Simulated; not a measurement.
# Cu3O: candidate structures

Aim: relax 2 candidate structures of Cu3O by the same steps and rank them by energy.

Program: an electronic-structure code. Level of theory: DFT PBE, scalar-relativistic, plane waves, PAW. These are calculated values, not measurements.

### Step 1. The structure to begin with

The structure is cubic, space group Pm-3m (No. 221). The conventional cell has a = 3.870 Å, b = 3.870 Å, c = 3.870 Å, α = 90.00°, β = 90.00°, γ = 90.00°. Around Cu (site symmetry 4/mmm) lie 2 O at 1.93 Å. O (site symmetry m-3m) is surrounded by 6 Cu at 1.93 Å.

Coordinates:

```
Cu O
1.0
     3.86999    0.00000    0.00000
     0.00000    3.86999    0.00000
     0.00000    0.00000    3.86999
Cu O
3 1
Direct
  0.50000 0.00000 0.00000
  0.00000 0.50000 0.00000
  0.00000 0.00000 0.50000
  0.00000 0.00000 0.00000
```

This is candidate A: anti-ReO3 type (Pm-3m, No. 221).

### Step 2. Quick check of gap, pressure and forces (candidate A)

input.yaml

```yaml
crystal:
  lattice:
    - [3.8699881433, 0.0, 0.0]
    - [0.0, 3.8699881433, 0.0]
    - [0.0, 0.0, 3.8699881433]
  atoms:
    - { symbol: Cu, position: [0.5, 0.0, 0.0], spin: 1.0 }
    - { symbol: Cu, position: [0.0, 0.5, 0.0], spin: 1.0 }
    - { symbol: Cu, position: [0.0, 0.0, 0.5], spin: 1.0 }
    - { symbol: O, position: [0.0, 0.0, 0.0] }
basis:
  ecutwfc: 420
kpoints:
  mp_grid: { grid: [6, 6, 6] }
hamiltonian:
  xc: pbe
scf:
  occupations: { method: gaussian, width: 0.1 }
  lower_state_search: "off"
output:
  forces: true
  stress: true
  eigenvalues: true
  populations: true
magnetization:
  spin_polarized: true
```

On the command line:

```bash
$ dft run input.yaml --threads 1 --pin off --max-ram 2560MiB --backend cpu --events-out ev --progress --plain --runs-dir out
```

What it wrote, shortened:

```text
[...]
SCF converged after 16 iterations
Magnetization: -0.0000 μB (31.5000 up, 31.5000 down)
Absolute magnetization: 0.0000 μB (∫|ρ↑−ρ↓|, with the PAW one-centre terms)
Spin contamination: 0.0000 ħ² per cell (⟨S²⟩ above its minimum at these occupations)
Per-site moments (μB) at R_I (Å): [(3.8607473775825833e-7, 0.798185054555625), (3.8607473828460937e-7, 0.798185054555625), (3.860747378639179e-7, 0.798185054555625), (8.369525681085941e-7, 0.798185054555625)]
Free energy (F): -20439.613945 eV
[...]
E sigma→0 (E₀):  -20439.611513 eV
Entropy (-TS):   -0.004863 eV (-1.216 meV/atom)
Fermi energy:    11.198552 eV
[...]
--- Forces (eV/Å), atoms counted from 1 ---
  atom   1  Cu     0.00000000    -0.00000000    -0.00000000
  atom   2  Cu     0.00000000    -0.00000000     0.00000000
  atom   3  Cu     0.00000000     0.00000000    -0.00000000
  atom   4  O     -0.00000000     0.00000000    -0.00000000
[...]
--- Stress (GPa, compression-positive) ---
        7.321184       0.000000       0.000000
        0.000000       7.321184       0.000000
        0.000000       0.000000       7.321184
  P = ⅓ Tr σ = 7.3212 GPa (73.212 kbar)
--- Band table (eV; the first three rows and the last of 40) ---
[...]
--- Löwdin populations: 4 sites ---
  site symbol       q [e]    m [muB]
     0     Cu     18.5549    -0.0000
     1     Cu     18.5549    -0.0000
     2     Cu     18.5549    -0.0000
     3      O      6.9537     0.0000
  spilling = 0.006060 (of n_electrons = 63.000000)
```

Run time: 18 s. Hardware: 1 thread of an x86-64 CPU, shared host; peak memory 0.39 GiB.

Per atom:

| atom | Löwdin electrons |
| --- | --- |
| Cu1 | 18.55 |
| Cu2 | 18.55 |
| Cu3 | 18.55 |
| O4 | 6.95 |

The Löwdin counts miss 0.38 of the 63 electrons, which the atomic orbitals do not span, so they are no charges.

Read-out: pressure 7.3 GPa, largest force 0.00 eV/Å, gap on this mesh none (metal). Stress or forces are large, so a loose relaxation on a coarse mesh comes first.

### Step 3. Rough relaxation on the coarse mesh (candidate A)

input.yaml

```yaml
crystal:
  lattice:
    - [3.8699881433, 0.0, 0.0]
    - [0.0, 3.8699881433, 0.0]
    - [0.0, 0.0, 3.8699881433]
  atoms:
    - { symbol: Cu, position: [0.5, 0.0, 0.0] }
    - { symbol: Cu, position: [0.0, 0.5, 0.0] }
    - { symbol: Cu, position: [0.0, 0.0, 0.5] }
    - { symbol: O, position: [0.0, 0.0, 0.0] }
basis:
  ecutwfc: 420
kpoints:
  mp_grid: { grid: [4, 4, 4] }
hamiltonian:
  xc: pbe
scf:
  occupations: { method: gaussian, width: 0.1 }
  lower_state_search: "off"
output:
  forces: true
  stress: true
  eigenvalues: true
relax:
  adjacent_minimum: "off"
  f_tol: 0.04
  max_steps: 70
  cell: { stress_tol: 0.4 }
```

On the command line:

```bash
$ dft run input.yaml --threads 1 --pin off --max-ram 2560MiB --backend cpu --events-out ev --progress --plain --runs-dir out
```

What it wrote:

```text
Warning: RAYON_NUM_THREADS=1 ignored (pool sized by the plan → 1); use --threads N
Engine: dft, x86_64-unknown-linux-gnu
Pseudopotentials: kind: paw
Pseudopotential: Cu, paw, valence charge 19, recommended cutoff 420 eV (normal), Cu.paw
Pseudopotential: O, paw, valence charge 6, recommended cutoff 420 eV (normal), O.paw
Functional definition: PBE
  parameter kappa = 0.804
  parameter beta = 0.06672455060314922
  exchange = pbe_x(kappa = kappa, mu = beta*pi^2/3)
  correlation = pbe_c(beta = beta)
Crystal: 4 atoms, lattice volume = 57.960 Å³
Basis set: ecut = 420 eV, 1141 PW (Γ), exchange–correlation on 54×54×54 points (8 copies of the dense FFT grid, shifted against one another)
Bands: 38, of which v1, the nominal top of the filled ones, is band 32 counted from 1 (31 counted from 0)
Symmetry: 48 space group operations
Space group: Pm-3m (ITA 221), of the structure as read, at distance tolerance 3.9e-5 Å
k-points: 10 of 64
Non-local potential: Cu, projectors of the file, l = 0: 3, l = 1: 2, l = 2: 3, l = 3: 1
Non-local potential: O, projectors of the file, l = 0: 2, l = 1: 2, l = 2: 1
PAW form: soft (Blöchl's): semilocal exchange-correlation on the pseudo side does not see the compensation charge
PAW one-centre angular grid: Cu, 590 points (default); XC on 64 Gauss nodes
PAW one-centre angular grid: O, 110 points (default); XC on 64 Gauss nodes
Initial density: superposition of atomic densities (neutral atoms: chi_scale 0, normalization atom), corrected by the library's trained network
Initial wavefunctions: pseudopotential atomic-orbital guess
Functional: x = pbe(κ = 0.804, μ = 0.2195149727645171), c = pbe(β = 0.06672455060314922)
SCF iter   1: F=—  HF=-20439.609428 eV  |F-HF|=—  |Δ(HF+E_count)|=         —  Δρ=7.81e-3  dr2=3.73e-2  ethr=1.77e-3  ⟨swp⟩=5.9  Hψ=1349  notcnv=0
preconditioner: auto → LDOS  [insulator: Δε(μ)=0.307 eV  Ē_g=9.402 eV  σ=0.100 eV  W_gap=0.95  n_scr=18 (ndim 8)  ℏωp=30.5 eV  f_vac=0.119  D(μ)=0.97/eV (n_scr^D=6)  ε∞_Penn≈11.5  β→1.0]
SCF iter   2: F=—  HF=-20439.601946 eV  |F-HF|=—  |Δ(HF+E_count)|=   7.48e-3  Δρ=2.27e-3  dr2=1.83e-3  ethr=5.92e-5  ⟨swp⟩=2.0  Hψ=701  notcnv=0  defer=2
SCF iter   3: F=—  HF=-20439.602710 eV  |F-HF|=—  |Δ(HF+E_count)|=   7.65e-4  Δρ=3.67e-3  dr2=4.64e-3  ethr=2.90e-6  ⟨swp⟩=2.0  Hψ=677  notcnv=0  defer=2
SCF iter   4: F=—  HF=-20439.601678 eV  |F-HF|=—  |Δ(HF+E_count)|=   1.03e-3  Δρ=9.51e-4  dr2=2.99e-4  ethr=2.90e-6  ⟨swp⟩=2.0  Hψ=656  notcnv=0  defer=2
SCF iter   5: F=—  HF=-20439.601599 eV  |F-HF|=—  |Δ(HF+E_count)|=   7.97e-5  Δρ=1.13e-4  dr2=4.32e-6  ethr=4.74e-7  ⟨swp⟩=2.0  Hψ=515  notcnv=0  defer=2
SCF iter   6: F=—  HF=-20439.601222 eV  |F-HF|=—  |Δ(HF+E_count)|=   3.76e-4  Δρ=2.22e-5  dr2=1.75e-7  ethr=6.86e-9  ⟨swp⟩=2.0  Hψ=614  notcnv=0  defer=2
SCF iter   7: F=-20439.601222 eV  HF=-20439.601222 eV  |F-HF|=2.77e-8  |Δ(HF+E_count)|=   2.07e-8  Δρ=7.59e-6  dr2=1.94e-8  ethr=1.59e-10  ⟨swp⟩=7.5  Hψ=1422  notcnv=0
SCF 1 converged in 7 iterations: F = -20439.601222 eV  dr2 = 1.94e-8
relax step   1: F+E_penalty+E_count = -20439.60122244 eV  Δ(F+E_penalty+E_count) = +0.000e0 eV  max|allowed force component| = 2.353e-29 eV/Å  Δτ_max = 0.0000 Å  P = +5.526 GPa  Ω = 57.960 Å³  (7 SCF iters, dr2 threshold 1.00e-7 eV, accepted)
Crystal: 4 atoms, lattice volume = 59.276 Å³
Basis set: ecut = 420 eV, 1189 PW (Γ), exchange–correlation on 54×54×54 points (8 copies of the dense FFT grid, shifted against one another)
Initial density: handed on by an earlier stage of this run
Initial wavefunctions: those handed on with the density
iter 1 solved again at ethr=2.98e-5 eV; its pass at ethr=3.10e-3 eV (dr2=1.88e-2 eV) is discarded
SCF iter   1: F=—  HF=-20439.639043 eV  |F-HF|=—  |Δ(HF+E_count)|=         —  Δρ=6.33e-3  dr2=1.88e-2  ethr=2.98e-5  ⟨swp⟩=1.0  Hψ=1654  notcnv=0
preconditioner: auto → LDOS  [metal: Δε(μ)=0.096 eV  Ē_g=9.300 eV  σ=0.100 eV  W_gap=0.49  n_scr=18 (ndim 8)  ℏωp=30.1 eV  f_vac=0.115  D(μ)=2.95/eV (n_scr^D=26)  β→1.0]
SCF iter   2: F=—  HF=-20439.648520 eV  |F-HF|=—  |Δ(HF+E_count)|=   9.48e-3  Δρ=1.39e-2  dr2=6.53e-2  ethr=2.98e-5  ⟨swp⟩=2.0  Hψ=730  notcnv=0  recentre
SCF iter   3: F=—  HF=-20439.636129 eV  |F-HF|=—  |Δ(HF+E_count)|=   1.24e-2  Δρ=2.52e-3  dr2=2.79e-3  ethr=2.98e-5  ⟨swp⟩=2.0  Hψ=738  notcnv=0  defer=1
SCF iter   4: F=—  HF=-20439.635596 eV  |F-HF|=—  |Δ(HF+E_count)|=   5.33e-4  Δρ=2.68e-4  dr2=3.83e-5  ethr=4.43e-6  ⟨swp⟩=2.3  Hψ=532  notcnv=0  defer=1
SCF iter   5: F=—  HF=-20439.635269 eV  |F-HF|=—  |Δ(HF+E_count)|=   3.27e-4  Δρ=5.17e-5  dr2=1.81e-6  ethr=6.09e-8  ⟨swp⟩=2.0  Hψ=568  notcnv=0  defer=1
SCF iter   6: F=-20439.635269 eV  HF=-20439.635269 eV  |F-HF|=1.61e-7  |Δ(HF+E_count)|=   5.51e-7  Δρ=2.27e-5  dr2=2.32e-7  ethr=6.35e-10  ⟨swp⟩=6.5  Hψ=1515  notcnv=0
SCF 2 converged in 6 iterations: F = -20439.635269 eV  dr2 = 2.32e-7
relax step   2: F+E_penalty+E_count = -20439.63526934 eV  Δ(F+E_penalty+E_count) = -3.405e-2 eV  max|allowed force component| = 1.473e-29 eV/Å  Δτ_max = 0.0000 Å  P = +3.445 GPa  Ω = 59.276 Å³  energy of the carried Pulay correction = -2.410e-3 eV  (6 SCF iters, dr2 threshold 4.00e-7 eV, accepted)
Crystal: 4 atoms, lattice volume = 61.591 Å³
Basis set: ecut = 420 eV, 1213 PW (Γ), exchange–correlation on 54×54×54 points (8 copies of the dense FFT grid, shifted against one another)
iter 1 solved again at ethr=1.16e-4 eV; its pass at ethr=3.10e-3 eV (dr2=7.31e-2 eV) is discarded
SCF iter   1: F=—  HF=-20439.674591 eV  |F-HF|=—  |Δ(HF+E_count)|=         —  Δρ=1.18e-2  dr2=7.35e-2  ethr=1.16e-4  ⟨swp⟩=1.1  Hψ=1645  notcnv=0
preconditioner: auto → LDOS  [insulator: Δε(μ)=0.184 eV  Ē_g=9.028 eV  σ=0.100 eV  W_gap=0.64  n_scr=18 (ndim 8)  ℏωp=29.5 eV  f_vac=0.128  D(μ)=3.62/eV (n_scr^D=32)  ε∞_Penn≈11.7  β→1.0]
SCF iter   2: F=—  HF=-20439.694286 eV  |F-HF|=—  |Δ(HF+E_count)|=   1.97e-2  Δρ=2.30e-2  dr2=1.86e-1  ethr=1.16e-4  ⟨swp⟩=2.0  Hψ=712  notcnv=0  recentre
SCF iter   3: F=—  HF=-20439.663542 eV  |F-HF|=—  |Δ(HF+E_count)|=   3.07e-2  Δρ=5.47e-3  dr2=1.50e-2  ethr=1.16e-4  ⟨swp⟩=2.7  Hψ=790  notcnv=0  defer=10
SCF iter   4: F=—  HF=-20439.660891 eV  |F-HF|=—  |Δ(HF+E_count)|=   2.65e-3  Δρ=6.02e-4  dr2=2.06e-4  ethr=2.39e-5  ⟨swp⟩=2.1  Hψ=477  notcnv=0  defer=10
SCF iter   5: F=—  HF=-20439.660730 eV  |F-HF|=—  |Δ(HF+E_count)|=   1.62e-4  Δρ=1.65e-4  dr2=2.29e-5  ethr=3.27e-7  ⟨swp⟩=2.0  Hψ=556  notcnv=0  defer=10
SCF iter   6: F=—  HF=-20439.660734 eV  |F-HF|=—  |Δ(HF+E_count)|=   4.18e-6  Δρ=9.97e-5  dr2=4.94e-6  ethr=3.64e-8  ⟨swp⟩=2.0  Hψ=483  notcnv=0  defer=10
SCF iter   7: F=—  HF=-20439.660734 eV  |F-HF|=—  |Δ(HF+E_count)|=   2.22e-7  Δρ=2.85e-5  dr2=6.05e-7  ethr=7.83e-9  ⟨swp⟩=2.0  Hψ=543  notcnv=0  defer=10
SCF iter   8: F=-20439.660734 eV  HF=-20439.660734 eV  |F-HF|=4.96e-8  |Δ(HF+E_count)|=   9.22e-8  Δρ=1.17e-5  dr2=6.25e-8  ethr=6.35e-10  ⟨swp⟩=7.0  Hψ=1373  notcnv=0
SCF 3 converged in 8 iterations: F = -20439.660734 eV  dr2 = 6.25e-8
relax step   3: F+E_penalty+E_count = -20439.66073390 eV  Δ(F+E_penalty+E_count) = -2.546e-2 eV  max|allowed force component| = 3.918e-29 eV/Å  Δτ_max = 0.0000 Å  P = +0.782 GPa  Ω = 61.591 Å³  energy of the carried Pulay correction = -6.519e-3 eV  (8 SCF iters, dr2 threshold 4.00e-7 eV, accepted)
Crystal: 4 atoms, lattice volume = 62.482 Å³
iter 1 solved again at ethr=1.50e-5 eV; its pass at ethr=3.10e-3 eV (dr2=9.44e-3 eV) is discarded
SCF iter   1: F=—  HF=-20439.663022 eV  |F-HF|=—  |Δ(HF+E_count)|=         —  Δρ=4.14e-3  dr2=9.02e-3  ethr=1.50e-5  ⟨swp⟩=1.6  Hψ=1613  notcnv=0
preconditioner: auto → LDOS  [insulator: Δε(μ)=0.182 eV  Ē_g=8.877 eV  σ=0.100 eV  W_gap=0.62  n_scr=18 (ndim 8)  ℏωp=29.3 eV  f_vac=0.136  D(μ)=3.62/eV (n_scr^D=32)  ε∞_Penn≈11.9  β→1.0]
SCF iter   2: F=—  HF=-20439.665084 eV  |F-HF|=—  |Δ(HF+E_count)|=   2.06e-3  Δρ=7.71e-3  dr2=2.09e-2  ethr=1.43e-5  ⟨swp⟩=2.0  Hψ=667  notcnv=0  recentre
SCF iter   3: F=—  HF=-20439.661677 eV  |F-HF|=—  |Δ(HF+E_count)|=   3.41e-3  Δρ=1.96e-3  dr2=1.94e-3  ethr=1.43e-5  ⟨swp⟩=2.0  Hψ=622  notcnv=0
SCF iter   4: F=—  HF=-20439.661331 eV  |F-HF|=—  |Δ(HF+E_count)|=   3.47e-4  Δρ=2.11e-4  dr2=3.11e-5  ethr=3.09e-6  ⟨swp⟩=2.1  Hψ=491  notcnv=0
SCF iter   5: F=—  HF=-20439.661010 eV  |F-HF|=—  |Δ(HF+E_count)|=   3.21e-4  Δρ=8.89e-5  dr2=3.61e-6  ethr=4.93e-8  ⟨swp⟩=2.0  Hψ=576  notcnv=0
SCF iter   6: F=—  HF=-20439.661011 eV  |F-HF|=—  |Δ(HF+E_count)|=   4.92e-7  Δρ=3.42e-5  dr2=6.99e-7  ethr=5.73e-9  ⟨swp⟩=2.0  Hψ=502  notcnv=0
SCF iter   7: F=-20439.661011 eV  HF=-20439.661011 eV  |F-HF|=4.30e-8  |Δ(HF+E_count)|=   3.68e-8  Δρ=8.65e-6  dr2=5.69e-8  ethr=6.35e-10  ⟨swp⟩=5.2  Hψ=1484  notcnv=0
SCF 4 converged in 7 iterations: F = -20439.661011 eV  dr2 = 5.69e-8
relax step   4: F+E_penalty+E_count = -20439.66101076 eV  Δ(F+E_penalty+E_count) = -2.769e-4 eV  max|allowed force component| = 2.327e-29 eV/Å  Δτ_max = 0.0000 Å  P = -0.132 GPa  Ω = 62.482 Å³  energy of the carried Pulay correction = -8.060e-3 eV  (7 SCF iters, dr2 threshold 4.00e-7 eV, accepted)
Initial wavefunctions: pseudopotential atomic-orbital guess (no wavefunctions were taken with the density)
iter 1 solved again at ethr=4.21e-7 eV; its pass at ethr=3.10e-3 eV (dr2=2.65e-4 eV) is discarded
SCF iter   1: F=—  HF=-20439.655992 eV  |F-HF|=—  |Δ(HF+E_count)|=         —  Δρ=1.47e-3  dr2=1.86e-4  ethr=4.21e-7  ⟨swp⟩=3.3  Hψ=2268  notcnv=0
preconditioner: auto → LDOS  [insulator: Δε(μ)=0.194 eV  Ē_g=8.855 eV  σ=0.100 eV  W_gap=0.62  n_scr=18 (ndim 8)  ℏωp=29.3 eV  f_vac=0.139  D(μ)=3.67/eV (n_scr^D=32)  ε∞_Penn≈12.0  β→1.0]
SCF iter   2: F=—  HF=-20439.672396 eV  |F-HF|=—  |Δ(HF+E_count)|=   1.64e-2  Δρ=8.42e-4  dr2=3.19e-4  ethr=2.95e-7  ⟨swp⟩=2.0  Hψ=603  notcnv=0
SCF iter   3: F=—  HF=-20439.672154 eV  |F-HF|=—  |Δ(HF+E_count)|=   2.41e-4  Δρ=3.36e-4  dr2=2.80e-5  ethr=2.95e-7  ⟨swp⟩=2.2  Hψ=590  notcnv=0
SCF iter   4: F=—  HF=-20439.671903 eV  |F-HF|=—  |Δ(HF+E_count)|=   2.51e-4  Δρ=1.36e-4  dr2=8.17e-6  ethr=4.45e-8  ⟨swp⟩=2.1  Hψ=580  notcnv=0
SCF iter   5: F=—  HF=-20439.671972 eV  |F-HF|=—  |Δ(HF+E_count)|=   6.89e-5  Δρ=4.59e-5  dr2=9.60e-7  ethr=1.30e-8  ⟨swp⟩=2.3  Hψ=506  notcnv=0
SCF iter   6: F=—  HF=-20439.671978 eV  |F-HF|=—  |Δ(HF+E_count)|=   5.86e-6  Δρ=1.98e-5  dr2=2.26e-7  ethr=1.52e-9  ⟨swp⟩=2.0  Hψ=446  notcnv=0
SCF iter   7: F=—  HF=-20439.671978 eV  |F-HF|=—  |Δ(HF+E_count)|=   1.26e-7  Δρ=5.92e-6  dr2=2.69e-8  ethr=3.58e-10  ⟨swp⟩=2.2  Hψ=542  notcnv=0
SCF iter   8: F=-20439.671978 eV  HF=-20439.671978 eV  |F-HF|=5.78e-10  |Δ(HF+E_count)|=   1.88e-9  Δρ=1.24e-6  dr2=7.01e-10  ethr=4.06e-12  ⟨swp⟩=2.9  Hψ=1320  notcnv=0
SCF 5 converged in 8 iterations: F = -20439.671978 eV  dr2 = 7.01e-10
relax step   5: F+E_penalty+E_count = -20439.67197814 eV  Δ(F+E_penalty+E_count) = -1.097e-2 eV  max|allowed force component| = 3.721e-29 eV/Å  Δτ_max = 0.0000 Å  P = +0.092 GPa  Ω = 62.482 Å³  stress off target by 9.19e-2 GPa  SCF on the basis re-selected at this cell (its energy is not comparable with the rows above)  (8 SCF iters)
basis re-selected at this cell: Δ(F+E_penalty+E_count) = -1.097e-2 eV, ΔP = +0.223 GPa vs the last step (what re-selecting the basis moved, of the pressure what is left beyond the Pulay correction that the steps carried, after the strain that the cell walked since its last selection, with what the two solves' SCF thresholds leave and, on support functions, any second-order correction that the steps lacked; it is no measure of the basis error at this ecutwfc). This SCF's stress stands 9.19e-2 GPa from its target on what of the cell is left free (relax.cell.stress_tol is 4.00e-1 GPa) and its largest allowed force component is 3.72e-29 eV/Å (relax.f_tol is 4.00e-2 eV/Å): within both
SCF converged after 8 iterations
Free energy (F): -20439.671978 eV
Harris-Foulkes:  -20439.671978 eV  (|F-HF|=5.78e-10)
Internal energy: -20439.653488 eV  (E = F + TS)
E sigma→0 (E₀):  -20439.662733 eV
Entropy (-TS):   -0.018490 eV (-4.622 meV/atom)
Fermi energy:    10.005509 eV
--- Per-component energies (eV) ---
  E_band       = -1481.152127
  E_kinetic    = 1071.071296
  E_local      = -16232.510652  (includes V_loc(G=0)·N_el)
  E_nonlocal   = 1246.463171
  E_hartree    = 7149.560048
  E_xc         = -335.211175
  E_vxc        = -431.100991  (∫ρ·V_xc dr)
  E_paw        = -5169.992640  (= ΣΔE_a)
  E_vpaw       = -1434.195551  (= ΣTr[D̂ρ^β])
  E_aug_tail   = 0.003477  (compensation charges beyond the density's cutoff)
  E_ewald      = -8169.037013
  E_smearing   = -0.018490  (= −TS)
  E_closure    = -0.000000  (closes the sum)
  Σ components = -20439.671978   (vs F -20439.671978, Δ=0.00e0)
--- Forces (eV/Å), atoms counted from 1 ---
  atom   1  Cu     0.00000000    -0.00000000    -0.00000000
  atom   2  Cu     0.00000000    -0.00000000     0.00000000
  atom   3  Cu     0.00000000     0.00000000     0.00000000
  atom   4  O      0.00000000    -0.00000000     0.00000000
  max |Σ_I F_I| component: 5.31e-29 eV/Å
--- Stress (GPa, compression-positive) ---
        0.091897       0.000000       0.000000
        0.000000       0.091897      -0.000000
        0.000000      -0.000000       0.091897
  P = ⅓ Tr σ = 0.0919 GPa (0.919 kbar)
--- Band table (eV; the first three rows and the last of 10) ---
  k-point 0: bands = ["-102.6789", "-102.6753", "-102.6753", "-60.1960", "-60.1960", "-60.1960", "-60.0216", "-60.0216", "-60.0216", "-60.0195", "-60.0195", "-60.0195", "-11.4379", "3.1985", "3.1985", "3.1985", "4.5267", "6.1769", "6.1769", "6.1769", "6.4715", "6.4715", "7.3432", "7.3432", "7.4218", "7.4218", "7.4218", "7.8924", "7.8924", "7.8924", "7.8974", "8.6610", "14.0969", "14.0969", "14.7899", "14.7899", "14.7899", "20.2103"]
  k-point 1: bands = ["-102.6784", "-102.6758", "-102.6753", "-60.1958", "-60.1958", "-60.1957", "-60.0221", "-60.0214", "-60.0214", "-60.0199", "-60.0199", "-60.0195", "-11.3600", "2.2239", "3.0703", "3.0703", "5.1316", "6.2260", "6.4323", "6.4323", "6.4777", "6.6835", "7.3460", "7.3720", "7.4125", "7.4125", "7.5145", "7.7718", "7.8159", "7.8159", "7.8926", "9.0643", "11.8520", "14.4539", "15.2566", "15.2566", "17.2274", "18.4177"]
  k-point 2: bands = ["-102.6777", "-102.6765", "-102.6753", "-60.1956", "-60.1956", "-60.1953", "-60.0225", "-60.0210", "-60.0210", "-60.0205", "-60.0205", "-60.0196", "-11.2797", "1.5275", "2.9561", "2.9561", "6.0163", "6.2800", "6.3258", "6.6862", "6.6862", "6.9946", "7.2622", "7.3175", "7.3319", "7.4361", "7.4361", "7.5665", "7.6981", "7.6981", "7.8928", "9.1569", "11.1103", "15.3020", "16.2286", "16.2286", "16.4186", "17.2245"]
  k-point 9: bands = ["-102.6765", "-102.6765", "-102.6765", "-60.2180", "-60.1839", "-60.1839", "-60.0309", "-60.0309", "-60.0309", "-60.0112", "-60.0112", "-60.0112", "-10.9635", "1.3996", "1.3996", "1.3996", "6.3657", "6.8464", "6.8464", "6.8464", "6.9034", "6.9034", "6.9034", "7.5801", "7.5801", "7.8437", "7.8437", "7.8437", "8.9144", "8.9144", "8.9144", "10.4229", "10.4229", "10.4229", "14.7972", "14.7972", "14.7972", "15.3858"]
--- Relaxed structure (4 steps of the walk, 4 accepted, 1 SCFs on fresh bases) ---
  F+E_penalty+E_count = -20439.67197814 eV   max|allowed force component| = 3.721e-29 eV/Å   (the final SCF, on the basis selected at the relaxed cell)
  cell:  # Å, volume = 62.4820 Å³
    - [3.9681210163419443, 1.2037062152420224e-34, -6.419766481290786e-34]
    - [-1.3642003772742921e-34, 3.9681210163419443, -6.419766481290786e-35]
    - [-4.49383653690355e-34, 0.0, 3.9681210163419443]
  atoms:
    - { symbol: Cu, position: [0.5, -2.6324674208327106e-37, 5.669929829645431e-38] }
    - { symbol: Cu, position: [6.479919804366304e-38, 0.5, -8.099899764180781e-39] }
    - { symbol: Cu, position: [-3.2399599027867957e-37, 5.143436345651793e-37, 0.5] }
    - { symbol: O, position: [-1.9439759410459255e-37, -1.1744854647088032e-37, -8.099899758522728e-39] }
```

Run time: 18 s. Hardware: 1 thread of an x86-64 CPU, shared host; peak memory 0.35 GiB.

Step by step:

| step | energy from step 1 (eV/cell) | largest force component (eV/Å) | pressure (GPa) | volume (Å³) |
| --- | --- | --- | --- | --- |
| 1 | 0.0000 | 0.0000 | 5.53 | 57.96 |
| 2 | -0.0340 | 0.0000 | 3.44 | 59.28 |
| 3 | -0.0595 | 0.0000 | 0.78 | 61.59 |
| 4 | -0.0598 | 0.0000 | -0.13 | 62.48 |
| 5 | -0.0708 | 0.0000 | 0.09 | 62.48 |

Step 1 is the start. Step 5 repeats the geometry before it on a plane-wave basis chosen anew for that cell, so its energy need not be comparable with the rows above.

|  | before | after | change |
| --- | --- | --- | --- |
| a (Å) | 3.870 | 3.968 | +2.5 % |
| b (Å) | 3.870 | 3.968 | +2.5 % |
| c (Å) | 3.870 | 3.968 | +2.5 % |
| volume (Å³/atom) | 14.49 | 15.62 | +7.8 % |
| shortest distance (Å) | 1.935 | 1.984 | +2.5 % |
| space group (0.01 Å) | Pm-3m | Pm-3m | same |

The run keeps the 48 symmetry operations of the start, so it could not have lowered the symmetry.

(Continued in part 2 of 4.)
